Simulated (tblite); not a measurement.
# SiBr4 (SMILES Br[Si](Br)(Br)Br): GFN1-xTB (ALPB water)

What is the energy change on altering one bond length of SiBr4 at GFN1-xTB (ALPB water)? 

The results are computed with tblite 0.8.0.

6 further runs of the same task are left out: 6 set aside as unsound or not needed.

**1. Starting point**

The species is SiBr4 (5 atoms), meant as a singlet with charge 0. As SMILES, `Br[Si](Br)(Br)Br`. Geometry: relaxed at GFN2-xTB.

Bond lengths: Si1–Br2 2.210 Å, Si1–Br3 2.209 Å, Si1–Br4 2.209 Å, Si1–Br5 2.208 Å. Angles: Br2–Si1–Br3 109.4°, Br2–Si1–Br4 109.5°, Br2–Si1–Br5 109.5°, Br3–Si1–Br4 109.4°, Br3–Si1–Br5 109.5°, Br4–Si1–Br5 109.6°.

**2. A single-point energy at GFN1-xTB (ALPB water)**

run.py

```python
import json
import numpy as np
from ase.io.zmatrix import parse_zmatrix
from tblite.ase import TBLite
from ase.units import Debye

molecule = parse_zmatrix("""
Si
Br 1 2.210438
Br 1 2.209088 2 109.37652
Br 1 2.209377 3 109.40927 2 119.89426
Br 1 2.208315 3 109.48226 4 120.0829
""")
start = molecule.get_positions()

molecule.calc = TBLite(method="GFN1-xTB", solvation=("alpb", "water"), verbosity=0)
print(f"Potential energy: {molecule.get_potential_energy():.6f} eV")
print(f"Dipole: {np.linalg.norm(molecule.get_dipole_moment()) / Debye:.4f} D")
print("Charges:", np.round(molecule.get_charges(), 4))
json.dump(dict(energy=molecule.get_potential_energy(), forces=molecule.get_forces().tolist(), dipole=molecule.get_dipole_moment().tolist(), charges=molecule.get_charges().tolist(),
               symbols=molecule.get_chemical_symbols(), start=start.tolist(), final=molecule.positions.tolist()), open("results.json", "w"))
```

Started as:

```bash
$ python run.py
```

The log of the run:

```text
Potential energy: -478.985686 eV
Dipole: 0.0190 D
Charges: [ 0.3564 -0.0895 -0.0892 -0.0891 -0.0887]
```

It took 0.44 s on 1 thread of Arm Neoverse V2, shared host.

**3. The distorted shape, same level**

calc.py

```python
"""GFN1-xTB single point with ASE"""
import json
import numpy as np
from ase.io.zmatrix import parse_zmatrix
from tblite.ase import TBLite
from ase.units import Hartree
from ase.units import Debye

mol = parse_zmatrix("""
Si
Br 1 1.989
Br 1 2.209088 2 109.37651
Br 1 2.209377 2 109.46295 3 -119.86129
Br 1 2.208315 2 109.53171 3 119.9925
""")
start = mol.get_positions()

mol.calc = TBLite(
    method="GFN1-xTB",
    charge=0,
    multiplicity=1,
    solvation=("alpb", "water"),
    verbosity=0,
)
print(f"Potential energy: {mol.get_potential_energy() / Hartree:.6f} Eh")
print(f"Dipole: {np.linalg.norm(mol.get_dipole_moment()) / Debye:.4f} D")
for a, q in zip(mol, mol.get_charges()):
    print(f"{a.symbol}{a.index + 1} {q:+.4f}")
json.dump(dict(energy=mol.get_potential_energy(), forces=mol.get_forces().tolist(), dipole=mol.get_dipole_moment().tolist(), charges=mol.get_charges().tolist(),
               symbols=mol.get_chemical_symbols(), start=start.tolist(), final=mol.positions.tolist()), open("results.json", "w"))
```

Started as:

```bash
$ python calc.py
```

The log of the run:

```text
Potential energy: -17.558774 Eh
Dipole: 0.8496 D
Si1 +0.3375
Br2 -0.0349
Br3 -0.1011
Br4 -0.1010
Br5 -0.1005
```

Run time: 0.44 s. Hardware: 1 thread of Arm Neoverse V2, shared host.

**4. Results**

Level: GFN1-xTB (ALPB water).

```
                                                           quantity         value
                                          first shape: total energy  -17.60240 Eh
                                         first shape: dipole moment        0.02 D
                              first shape: largest force on an atom    1.074 eV/Å
                                      distorted shape: total energy  -17.55877 Eh
                                     distorted shape: dipole moment        0.85 D
                          distorted shape: largest force on an atom   11.864 eV/Å
energy change with the Si1–Br2 bond shortened from 2.210 to 1.989 Å      1.187 eV
```

**Reading.** With the Si1–Br2 bond shortened from 2.210 to 1.989 Å the energy rises by 1.19 eV (115 kJ/mol). The first shape isn't relaxed at this level, so the change isn't measured from a minimum. The largest force (first shape) is 1.07 eV/Å: the shape isn't a stationary point for this species at this level.
